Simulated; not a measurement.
# LiMo3: which structure is lowest

Which of 2 starting structures gives the lowest energy for LiMo3? Each is relaxed alike.

Method: DFT PBE, scalar-relativistic, plane waves, PAW.

## Step 1: The starting structure

It takes space group I4/mmm (No. 139, tetragonal). The conventional cell has a = 3.699 Å, b = 3.699 Å, c = 8.263 Å, α = 90.00°, β = 90.00°, γ = 90.00°. Li (site symmetry 4/mmm) is surrounded by 12 Mo at 2.62 to 2.77 Å. Mo (site symmetry 4/mmm) has 4 Li at 2.62 Å and 8 Mo at 2.77 Å as nearest neighbours. Mo (site symmetry -4m2) has 8 Mo at 2.62 to 2.77 Å and 4 Li at 2.77 Å as nearest neighbours.

Coordinates:

```
CELL_PARAMETERS angstrom
-1.84960 1.84960 4.13157
1.84960 -1.84960 4.13157
1.84960 1.84960 -4.13157
ATOMIC_POSITIONS crystal
Li 0.00000 0.00000 0.00000
Mo 0.50000 0.50000 0.00000
Mo 0.25000 0.75000 0.50000
Mo 0.75000 0.25000 0.50000
```

This is candidate A: TiAl3 (D0_22) type (I4/mmm, No. 139).

## Step 2: A first look at the start (candidate A)

The input, input.yaml:

```yaml
crystal:
  lattice:
    - [-1.8495991241, 1.8495991241, 4.1315720695]
    - [1.8495991241, -1.8495991241, 4.1315720695]
    - [1.8495991241, 1.8495991241, -4.1315720695]
  atoms:
    - { symbol: Li, position: [0.0, 0.0, 0.0] }
    - { symbol: Mo, position: [0.5, 0.5, 0.0] }
    - { symbol: Mo, position: [0.25, 0.75, 0.5] }
    - { symbol: Mo, position: [0.75, 0.25, 0.5] }
basis:
  ecutwfc: 420
kpoints:
  mp_grid: { grid: [8, 8, 8] }
hamiltonian:
  xc: pbe
scf:
  occupations: { method: gaussian, width: 0.1 }
  lower_state_search: "off"
output:
  forces: true
  stress: true
  eigenvalues: true
```

On the command line:

```
$ dft run input.yaml --threads 1 --pin off --max-ram 2560MiB --backend cpu --events-out ev --progress --plain --runs-dir out
```

Log, cut to the lines that bear on the results:

```text
Warning: RAYON_NUM_THREADS=1 ignored (pool sized by the plan → 1); use --threads N
[...]
Pseudopotentials: kind: paw
Pseudopotential: Li, paw, valence charge 3, recommended cutoff 420 eV (normal), Li.paw
Pseudopotential: Mo, paw, valence charge 14, recommended cutoff 420 eV (normal), Mo.paw
Functional definition: PBE
[...]
Crystal: 4 atoms, lattice volume = 56.537 Å³
Basis set: ecut = 420 eV, 1081 PW (Γ), exchange–correlation on 72×72×72 points (8 copies of the dense FFT grid, shifted against one another)
Bands: 27, of which v1, the nominal top of the filled ones, is band 23 counted from 1 (22 counted from 0)
Symmetry: 16 space group operations
Space group: I4/mmm (ITA 139), of the structure as read, at distance tolerance 3.8e-5 Å
[...]
SCF converged after 6 iterations
Free energy (F): -15070.704863 eV
[...]
E sigma→0 (E₀):  -15070.698414 eV
Entropy (-TS):   -0.012898 eV (-3.224 meV/atom)
Fermi energy:    17.798727 eV
[...]
--- Forces (eV/Å), atoms counted from 1 ---
  atom   1  Li     0.00000000     0.00000000     0.00000000
  atom   2  Mo    -0.00000000     0.00000000     0.00000000
  atom   3  Mo     0.00000000    -0.00000000     0.00000000
  atom   4  Mo    -0.00000000    -0.00000000     0.00000000
[...]
--- Stress (GPa, compression-positive) ---
       11.189549       0.000000       0.000000
        0.000000      11.189549      -0.000000
        0.000000       0.000000      12.427820
  P = ⅓ Tr σ = 11.6023 GPa (116.023 kbar)
--- Band table (eV; the first three rows and the last of 59) ---
[...]
```

Wall time 3.5 s (1 thread of Arm Neoverse V2, shared host); peak memory 0.37 GiB.

From the probe: pressure 11.6 GPa, largest force 0.00 eV/Å, gap on this mesh none (metal). With stress or forces this large, a rough relaxation on a coarse mesh goes ahead of the careful one.

## Step 3: Rough relaxation on the coarse mesh (candidate A)

input.yaml, as its differences from that of step 2:

```diff
@@ -13,3 +13,3 @@
 kpoints:
-  mp_grid: { grid: [8, 8, 8] }
+  mp_grid: { grid: [6, 6, 6] }
 hamiltonian:
@@ -23 +23,6 @@
   eigenvalues: true
+relax:
+  adjacent_minimum: "off"
+  f_tol: 0.04
+  max_steps: 70
+  cell: { stress_tol: 0.4 }
```

On the command line:

```
$ dft run input.yaml --threads 1 --pin off --max-ram 2560MiB --backend cpu --events-out ev --progress --plain --runs-dir out
```

Log:

```text
Warning: RAYON_NUM_THREADS=1 ignored (pool sized by the plan → 1); use --threads N
Engine: dft, aarch64-unknown-linux-gnu
[... 4 set-up lines as earlier in the session ...]
  parameter kappa = 0.804
  parameter beta = 0.06672455060314922
  exchange = pbe_x(kappa = kappa, mu = beta*pi^2/3)
  correlation = pbe_c(beta = beta)
Crystal: 4 atoms, lattice volume = 56.537 Å³
Basis set: ecut = 420 eV, 1081 PW (Γ), exchange–correlation on 72×72×72 points (8 copies of the dense FFT grid, shifted against one another)
Bands: 27, of which v1, the nominal top of the filled ones, is band 23 counted from 1 (22 counted from 0)
[... 2 set-up lines as earlier in the session ...]
k-points: 30 of 216
Non-local potential: Li, projectors of the file, l = 0: 3, l = 1: 2, l = 2: 1
Non-local potential: Mo, projectors of the file, l = 0: 3, l = 1: 2, l = 2: 2, l = 3: 1
PAW form: soft (Blöchl's): semilocal exchange-correlation on the pseudo side does not see the compensation charge
PAW one-centre angular grid: Li, 110 points (default); XC on 64 Gauss nodes
PAW one-centre angular grid: Mo, 590 points (default); XC on 64 Gauss nodes
Initial density: superposition of atomic densities (neutral atoms: chi_scale 0, normalization atom), corrected by the library's trained network
Initial wavefunctions: pseudopotential atomic-orbital guess
Functional: x = pbe(κ = 0.804, μ = 0.2195149727645171), c = pbe(β = 0.06672455060314922)
SCF iter   1: F=—  HF=-15070.704526 eV  |F-HF|=—  |Δ(HF+E_count)|=         —  Δρ=8.68e-3  dr2=6.42e-2  ethr=1.77e-3  ⟨swp⟩=4.9  Hψ=3000  notcnv=0
preconditioner: auto → none  [insulator: Δε(μ)=0.096 eV  Ē_g=3.773 eV  σ=0.100 eV  W_gap=0.50  n_scr=14 (ndim 8)  ℏωp=21.5 eV  f_vac=0.000  D(μ)=2.65/eV (n_scr^D=30)  ε∞_Penn≈33.6]
SCF iter   2: F=—  HF=-15070.691097 eV  |F-HF|=—  |Δ(HF+E_count)|=   1.34e-2  Δρ=2.70e-3  dr2=2.18e-3  ethr=1.43e-4  ⟨swp⟩=2.2  Hψ=1244  notcnv=0
SCF iter   3: F=—  HF=-15070.690516 eV  |F-HF|=—  |Δ(HF+E_count)|=   5.81e-4  Δρ=7.93e-4  dr2=2.27e-4  ethr=4.84e-6  ⟨swp⟩=2.2  Hψ=1360  notcnv=0  defer=1
SCF iter   4: F=—  HF=-15070.690510 eV  |F-HF|=—  |Δ(HF+E_count)|=   5.76e-6  Δρ=2.11e-4  dr2=1.10e-5  ethr=5.04e-7  ⟨swp⟩=2.0  Hψ=1062  notcnv=0  defer=2
SCF iter   5: F=—  HF=-15070.690519 eV  |F-HF|=—  |Δ(HF+E_count)|=   8.98e-6  Δρ=3.31e-5  dr2=3.69e-7  ethr=2.45e-8  ⟨swp⟩=2.1  Hψ=1069  notcnv=0  defer=2
SCF iter   6: F=-15070.690519 eV  HF=-15070.690519 eV  |F-HF|=1.63e-9  |Δ(HF+E_count)|=   6.44e-8  Δρ=5.29e-6  dr2=9.53e-9  ethr=2.22e-10  ⟨swp⟩=5.4  Hψ=3205  notcnv=0
SCF 1 converged in 6 iterations: F = -15070.690519 eV  dr2 = 9.53e-9
relax step   1: F+E_penalty+E_count = -15070.69051934 eV  Δ(F+E_penalty+E_count) = +0.000e0 eV  max|allowed force component| = 9.107e-18 eV/Å  Δτ_max = 0.0000 Å  P = +11.711 GPa  Ω = 56.537 Å³  (6 SCF iters, dr2 threshold 1.00e-7 eV, accepted)
Crystal: 4 atoms, lattice volume = 62.976 Å³
Basis set: ecut = 420 eV, 1227 PW (Γ), exchange–correlation on 72×72×72 points (8 copies of the dense FFT grid, shifted against one another)
Initial density: handed on by an earlier stage of this run
Initial wavefunctions: those handed on with the density
iter 1 solved again at ethr=6.34e-5 eV; its pass at ethr=3.10e-3 eV (dr2=2.85e-2 eV) is discarded
SCF iter   1: F=—  HF=-15070.727943 eV  |F-HF|=—  |Δ(HF+E_count)|=         —  Δρ=6.39e-3  dr2=2.87e-2  ethr=6.34e-5  ⟨swp⟩=2.0  Hψ=4797  notcnv=0
preconditioner: auto → Kerker (q_TF=auto, 2.580 Å⁻¹)  [metal: Δε(μ)=0.070 eV  Ē_g=3.328 eV  σ=0.100 eV  W_gap=0.36  n_scr=14 (ndim 8)  ℏωp=20.4 eV  f_vac=0.000  D(μ)=3.15/eV (n_scr^D=32)]
SCF iter   2: F=—  HF=-15070.726257 eV  |F-HF|=—  |Δ(HF+E_count)|=   1.69e-3  Δρ=3.85e-3  dr2=9.54e-3  ethr=6.34e-5  ⟨swp⟩=1.0  Hψ=810  notcnv=0
SCF iter   3: F=—  HF=-15070.725346 eV  |F-HF|=—  |Δ(HF+E_count)|=   9.11e-4  Δρ=6.03e-4  dr2=4.74e-4  ethr=2.12e-5  ⟨swp⟩=2.0  Hψ=995  notcnv=0
SCF iter   4: F=—  HF=-15070.725211 eV  |F-HF|=—  |Δ(HF+E_count)|=   1.35e-4  Δρ=2.19e-4  dr2=4.66e-5  ethr=1.05e-6  ⟨swp⟩=2.0  Hψ=1009  notcnv=0
SCF iter   5: F=—  HF=-15070.725201 eV  |F-HF|=—  |Δ(HF+E_count)|=   9.87e-6  Δρ=6.89e-5  dr2=2.76e-6  ethr=1.04e-7  ⟨swp⟩=2.0  Hψ=1375  notcnv=0
SCF iter   6: F=-15070.725201 eV  HF=-15070.725201 eV  |F-HF|=2.00e-7  |Δ(HF+E_count)|=   3.60e-7  Δρ=1.72e-5  dr2=2.94e-7  ethr=8.89e-10  ⟨swp⟩=5.2  Hψ=3503  notcnv=0
SCF 2 converged in 6 iterations: F = -15070.725201 eV  dr2 = 2.94e-7
relax step   2: F+E_penalty+E_count = -15070.72520078 eV  Δ(F+E_penalty+E_count) = -3.468e-2 eV  max|allowed force component| = 4.337e-18 eV/Å  Δτ_max = 0.0000 Å  P = -8.093 GPa  Ω = 62.976 Å³  energy of the carried Pulay correction = -1.473e-3 eV  (6 SCF iters, dr2 threshold 4.00e-7 eV, accepted)
Crystal: 4 atoms, lattice volume = 60.176 Å³
Basis set: ecut = 420 eV, 1179 PW (Γ), exchange–correlation on 72×72×72 points (8 copies of the dense FFT grid, shifted against one another)
iter 1 solved again at ethr=1.09e-5 eV; its pass at ethr=3.10e-3 eV (dr2=4.92e-3 eV) is discarded
SCF iter   1: F=—  HF=-15070.808088 eV  |F-HF|=—  |Δ(HF+E_count)|=         —  Δρ=2.80e-3  dr2=4.99e-3  ethr=1.09e-5  ⟨swp⟩=2.3  Hψ=4733  notcnv=0
preconditioner: auto → Kerker (q_TF=auto, 2.599 Å⁻¹)  [metal: Δε(μ)=0.010 eV  Ē_g=3.515 eV  σ=0.100 eV  W_gap=0.06  n_scr=14 (ndim 8)  ℏωp=20.9 eV  f_vac=0.000  D(μ)=3.01/eV (n_scr^D=32)]
SCF iter   2: F=—  HF=-15070.807625 eV  |F-HF|=—  |Δ(HF+E_count)|=   4.63e-4  Δρ=1.68e-3  dr2=1.69e-3  ethr=1.09e-5  ⟨swp⟩=1.0  Hψ=815  notcnv=0
SCF iter   3: F=—  HF=-15070.807416 eV  |F-HF|=—  |Δ(HF+E_count)|=   2.09e-4  Δρ=2.48e-4  dr2=7.36e-5  ethr=3.75e-6  ⟨swp⟩=2.0  Hψ=1001  notcnv=0
SCF iter   4: F=—  HF=-15070.807397 eV  |F-HF|=—  |Δ(HF+E_count)|=   1.95e-5  Δρ=9.49e-5  dr2=7.42e-6  ethr=1.64e-7  ⟨swp⟩=2.0  Hψ=1001  notcnv=0
iter 5 did not close the SCF: its close was put off for the readings that it lacked (scf_convergence_deferred on its scf_iter line)
SCF iter   5: F=-15070.807395 eV  HF=-15070.807395 eV  |F-HF|=1.03e-7  |Δ(HF+E_count)|=   1.57e-6  Δρ=2.48e-5  dr2=3.57e-7  ethr=1.65e-8  ⟨swp⟩=2.0  Hψ=1374  notcnv=0
SCF iter   6: F=-15070.807395 eV  HF=-15070.807395 eV  |F-HF|=2.24e-8  |Δ(HF+E_count)|=   4.71e-8  Δρ=5.31e-6  dr2=2.83e-8  ethr=7.93e-10  ⟨swp⟩=2.1  Hψ=2981  notcnv=0
SCF 3 converged in 6 iterations: F = -15070.807395 eV  dr2 = 2.83e-8
relax step   3: F+E_penalty+E_count = -15070.80739495 eV  Δ(F+E_penalty+E_count) = -8.219e-2 eV  max|allowed force component| = 3.036e-18 eV/Å  Δτ_max = 0.0000 Å  P = -0.793 GPa  Ω = 60.176 Å³  energy of the carried Pulay correction = -8.528e-4 eV  (6 SCF iters, dr2 threshold 4.00e-7 eV, accepted)
Crystal: 4 atoms, lattice volume = 59.883 Å³
iter 1 solved again at ethr=1.44e-7 eV; its pass at ethr=3.10e-3 eV (dr2=6.48e-5 eV) is discarded
SCF iter   1: F=—  HF=-15070.808177 eV  |F-HF|=—  |Δ(HF+E_count)|=         —  Δρ=3.10e-4  dr2=5.56e-5  ethr=1.44e-7  ⟨swp⟩=3.5  Hψ=4529  notcnv=0
preconditioner: auto → Kerker (q_TF=auto, 2.601 Å⁻¹)  [metal: Δε(μ)=0.019 eV  Ē_g=3.530 eV  σ=0.100 eV  W_gap=0.11  n_scr=14 (ndim 8)  ℏωp=20.9 eV  f_vac=0.000  D(μ)=3.11/eV (n_scr^D=32)]
SCF iter   2: F=—  HF=-15070.808174 eV  |F-HF|=—  |Δ(HF+E_count)|=   2.57e-6  Δρ=1.86e-4  dr2=1.92e-5  ethr=1.23e-7  ⟨swp⟩=1.0  Hψ=810  notcnv=0
SCF iter   3: F=—  HF=-15070.808173 eV  |F-HF|=—  |Δ(HF+E_count)|=   1.42e-6  Δρ=2.26e-5  dr2=4.71e-7  ethr=4.27e-8  ⟨swp⟩=2.0  Hψ=1023  notcnv=0
iter 4 did not close the SCF: its close was put off for the readings that it lacked (scf_convergence_deferred on its scf_iter line)
SCF iter   4: F=-15070.808173 eV  HF=-15070.808173 eV  |F-HF|=1.55e-8  |Δ(HF+E_count)|=   1.00e-7  Δρ=7.26e-6  dr2=4.04e-8  ethr=1.05e-9  ⟨swp⟩=2.0  Hψ=1051  notcnv=0
iter 5 did not close the SCF: its close was put off for the readings that it lacked (scf_convergence_deferred on its scf_iter line)
SCF iter   5: F=-15070.808173 eV  HF=-15070.808173 eV  |F-HF|=4.40e-10  |Δ(HF+E_count)|=   7.27e-9  Δρ=1.75e-6  dr2=1.81e-9  ethr=8.97e-11  ⟨swp⟩=2.0  Hψ=1364  notcnv=0
SCF iter   6: F=-15070.808173 eV  HF=-15070.808173 eV  |F-HF|=4.73e-11  |Δ(HF+E_count)|=  2.15e-10  Δρ=3.39e-7  dr2=8.95e-11  ethr=4.02e-12  ⟨swp⟩=1.0  Hψ=2315  notcnv=0
SCF 4 converged in 6 iterations: F = -15070.808173 eV  dr2 = 8.95e-11
relax step   4: F+E_penalty+E_count = -15070.80817261 eV  Δ(F+E_penalty+E_count) = -7.777e-4 eV  max|allowed force component| = 8.674e-18 eV/Å  Δτ_max = 0.0000 Å  P = +0.078 GPa  Ω = 59.883 Å³  energy of the carried Pulay correction = -7.866e-4 eV  (6 SCF iters, dr2 threshold 4.00e-7 eV, accepted)
Initial wavefunctions: pseudopotential atomic-orbital guess (no wavefunctions were taken with the density)
iter 1 solved again at ethr=5.13e-8 eV; its pass at ethr=3.10e-3 eV (dr2=2.31e-5 eV) is discarded
SCF iter   1: F=—  HF=-15070.808844 eV  |F-HF|=—  |Δ(HF+E_count)|=         —  Δρ=1.92e-4  dr2=1.34e-6  ethr=5.13e-8  ⟨swp⟩=3.0  Hψ=5004  notcnv=0
preconditioner: auto → Kerker (q_TF=auto, 2.601 Å⁻¹)  [metal: Δε(μ)=0.020 eV  Ē_g=3.529 eV  σ=0.100 eV  W_gap=0.11  n_scr=14 (ndim 8)  ℏωp=20.9 eV  f_vac=0.000  D(μ)=3.12/eV (n_scr^D=32)]
SCF iter   2: F=—  HF=-15070.808877 eV  |F-HF|=—  |Δ(HF+E_count)|=   3.34e-5  Δρ=9.89e-5  dr2=3.49e-7  ethr=2.99e-9  ⟨swp⟩=2.0  Hψ=1340  notcnv=0
iter 3 did not close the SCF: its close was put off for the readings that it lacked (scf_convergence_deferred on its scf_iter line)
SCF iter   3: F=-15070.808888 eV  HF=-15070.808888 eV  |F-HF|=1.65e-9  |Δ(HF+E_count)|=   1.11e-5  Δρ=2.50e-6  dr2=7.57e-10  ethr=7.77e-10  ⟨swp⟩=2.8  Hψ=1478  notcnv=0
iter 4 did not close the SCF: its close was put off for the readings that it lacked (scf_convergence_deferred on its scf_iter line)
SCF iter   4: F=-15070.808888 eV  HF=-15070.808888 eV  |F-HF|=3.46e-11  |Δ(HF+E_count)|=   1.63e-9  Δρ=6.44e-7  dr2=1.01e-10  ethr=1.68e-12  ⟨swp⟩=2.6  Hψ=1496  notcnv=0
iter 5 did not close the SCF: its close was put off for the readings that it lacked (scf_convergence_deferred on its scf_iter line)
SCF iter   5: F=-15070.808888 eV  HF=-15070.808888 eV  |F-HF|=1.82e-12  |Δ(HF+E_count)|=  4.18e-11  Δρ=7.66e-8  dr2=3.17e-12  ethr=1.00e-12  ⟨swp⟩=1.0  Hψ=810  notcnv=0
SCF iter   6: F=-15070.808888 eV  HF=-15070.808888 eV  |F-HF|=0.00e0  |Δ(HF+E_count)|=  1.82e-12  Δρ=2.04e-8  dr2=3.16e-13  ethr=1.00e-12  ⟨swp⟩=1.0  Hψ=1740  notcnv=0
SCF 5 converged in 6 iterations: F = -15070.808888 eV  dr2 = 3.16e-13
relax step   5: F+E_penalty+E_count = -15070.80888818 eV  Δ(F+E_penalty+E_count) = -7.156e-4 eV  max|allowed force component| = 6.072e-18 eV/Å  Δτ_max = 0.0000 Å  P = +0.072 GPa  Ω = 59.883 Å³  stress off target by 9.83e-2 GPa  SCF on the basis re-selected at this cell (its energy is not comparable with the rows above)  (6 SCF iters)
basis re-selected at this cell: Δ(F+E_penalty+E_count) = -7.156e-4 eV, ΔP = -0.006 GPa vs the last step (what re-selecting the basis moved, of the pressure what is left beyond the Pulay correction that the steps carried, after the strain that the cell walked since its last selection, with what the two solves' SCF thresholds leave and, on support functions, any second-order correction that the steps lacked; it is no measure of the basis error at this ecutwfc). This SCF's stress stands 9.83e-2 GPa from its target on what of the cell is left free (relax.cell.stress_tol is 4.00e-1 GPa) and its largest allowed force component is 6.07e-18 eV/Å (relax.f_tol is 4.00e-2 eV/Å): within both
SCF converged after 6 iterations
Free energy (F): -15070.808888 eV
Harris-Foulkes:  -15070.808888 eV  (|F-HF|=0.00e0)
Internal energy: -15070.793295 eV  (E = F + TS)
E sigma→0 (E₀):  -15070.801092 eV
Entropy (-TS):   -0.015593 eV (-3.898 meV/atom)
Fermi energy:    16.609113 eV
--- Per-component energies (eV) ---
  E_band       = -373.101475
  E_kinetic    = 1344.422510
  E_local      = -2991.693058  (includes V_loc(G=0)·N_el)
  E_nonlocal   = 398.014126
  E_hartree    = 1010.270603
  E_xc         = -559.830593
  E_vxc        = -699.008629  (∫ρ·V_xc dr)
  E_paw        = -9625.497906  (= ΣΔE_a)
  E_vpaw       = -445.377777  (= ΣTr[D̂ρ^β])
  E_aug_tail   = 0.000145  (compensation charges beyond the density's cutoff)
  E_ewald      = -4646.479122
  E_smearing   = -0.015593  (= −TS)
  E_closure    = 0.000000  (closes the sum)
  Σ components = -15070.808888   (vs F -15070.808888, Δ=0.00e0)
--- Forces (eV/Å), atoms counted from 1 ---
  atom   1  Li    -0.00000000     0.00000000     0.00000000
  atom   2  Mo    -0.00000000     0.00000000     0.00000000
  atom   3  Mo    -0.00000000    -0.00000000     0.00000000
  atom   4  Mo    -0.00000000    -0.00000000     0.00000000
  max |Σ_I F_I| component: 1.04e-17 eV/Å
--- Stress (GPa, compression-positive) ---
        0.098347       0.000000       0.000000
        0.000000       0.098347       0.000000
        0.000000       0.000000       0.019734
  P = ⅓ Tr σ = 0.0721 GPa (0.721 kbar)
--- Band table (eV; the first three rows and the last of 30) ---
  k-point 0: bands = ["-44.2186", "-44.0021", "-43.8400", "-27.6725", "-18.6365", "-18.6365", "-18.6239", "-18.2042", "-18.2042", "-17.9015", "-17.6460", "-17.5717", "-17.5717", "10.4505", "12.2571", "12.6195", "12.9966", "14.5973", "14.5973", "15.1221", "15.7068", "15.7068", "17.4309", "17.5939", "18.1446", "18.7760", "19.3684"]
  k-point 1: bands = ["-44.1820", "-44.0003", "-43.8776", "-27.6730", "-18.7659", "-18.4724", "-18.3625", "-18.2961", "-18.2238", "-17.8751", "-17.8446", "-17.6759", "-17.5491", "11.1508", "12.9895", "13.0313", "13.6257", "13.9905", "15.1591", "15.1886", "15.4506", "15.6033", "16.5424", "17.3851", "17.9254", "17.9716", "18.8966"]
  k-point 2: bands = ["-44.1100", "-43.9944", "-43.9517", "-27.6729", "-18.8987", "-18.5292", "-18.4363", "-18.2461", "-18.1871", "-17.7899", "-17.7835", "-17.7683", "-17.5088", "12.4586", "13.1030", "13.9544", "14.0482", "14.4877", "14.8104", "14.9844", "15.7992", "15.9877", "16.1761", "16.7154", "17.7599", "18.0497", "18.6640"]
  k-point 29: bands = ["-44.1423", "-44.0800", "-43.8403", "-27.6736", "-18.7280", "-18.7280", "-18.1826", "-18.1107", "-18.0777", "-18.0777", "-17.8924", "-17.6010", "-17.6010", "11.5581", "11.7839", "13.2265", "13.3325", "13.3325", "13.4535", "13.6536", "15.8291", "16.9026", "17.8742", "18.4368", "18.4368", "19.8693", "19.8693"]
--- Relaxed structure (4 steps of the walk, 4 accepted, 1 SCFs on fresh bases) ---
  F+E_penalty+E_count = -15070.80888818 eV   max|allowed force component| = 6.072e-18 eV/Å   (the final SCF, on the basis selected at the relaxed cell)
  cell:  # Å, volume = 59.8834 Å³
    - [-1.8800135984119781, 1.8800135984119781, 4.235694801170641]
    - [1.8800135984119781, -1.8800135984119781, 4.235694801170641]
    - [1.8800135984119781, 1.8800135984119781, -4.235694801170641]
  atoms:
    - { symbol: Li, position: [9.925066642495425e-35, 8.877696612463775e-35, 1.9320418029710047e-36] }
    - { symbol: Mo, position: [0.5, 0.5, 7.316057646833859e-35] }
    - { symbol: Mo, position: [0.25, 0.75, 0.5] }
    - { symbol: Mo, position: [0.75, 0.25, 0.5] }
```

Wall time 12 s (1 thread of Arm Neoverse V2, shared host); peak memory 0.36 GiB.

The steps of the relaxation:

| step | E - E(step 1) (eV/cell) | largest force component (eV/Å) | pressure (GPa) | volume (Å³) |
| --- | --- | --- | --- | --- |
| 1 | 0.0000 | 0.0000 | 11.71 | 56.54 |
| 2 | -0.0347 | 0.0000 | -8.09 | 62.98 |
| 3 | -0.1169 | 0.0000 | -0.79 | 60.18 |
| 4 | -0.1177 | 0.0000 | 0.08 | 59.88 |
| 5 | -0.1184 | 0.0000 | 0.07 | 59.88 |

Step 1 is the start. Step 5 repeats the geometry before it on a plane-wave basis chosen anew for that cell, so its energy need not be comparable with the rows above.

Lengths and angles in the start's conventional setting:

|  | before | after | change |
| --- | --- | --- | --- |
| a (Å) | 3.699 | 3.760 | +1.6 % |
| b (Å) | 3.699 | 3.760 | +1.6 % |
| c (Å) | 8.263 | 8.471 | +2.5 % |
| volume (Å³/atom) | 14.13 | 14.97 | +5.9 % |
| shortest distance (Å) | 2.616 | 2.659 | +1.6 % |
| space group (0.01 Å) | I4/mmm | I4/mmm | same |

The run keeps the 16 symmetry operations of the start, so it could not have lowered the symmetry.

(Part 1 of 4 ends here.)
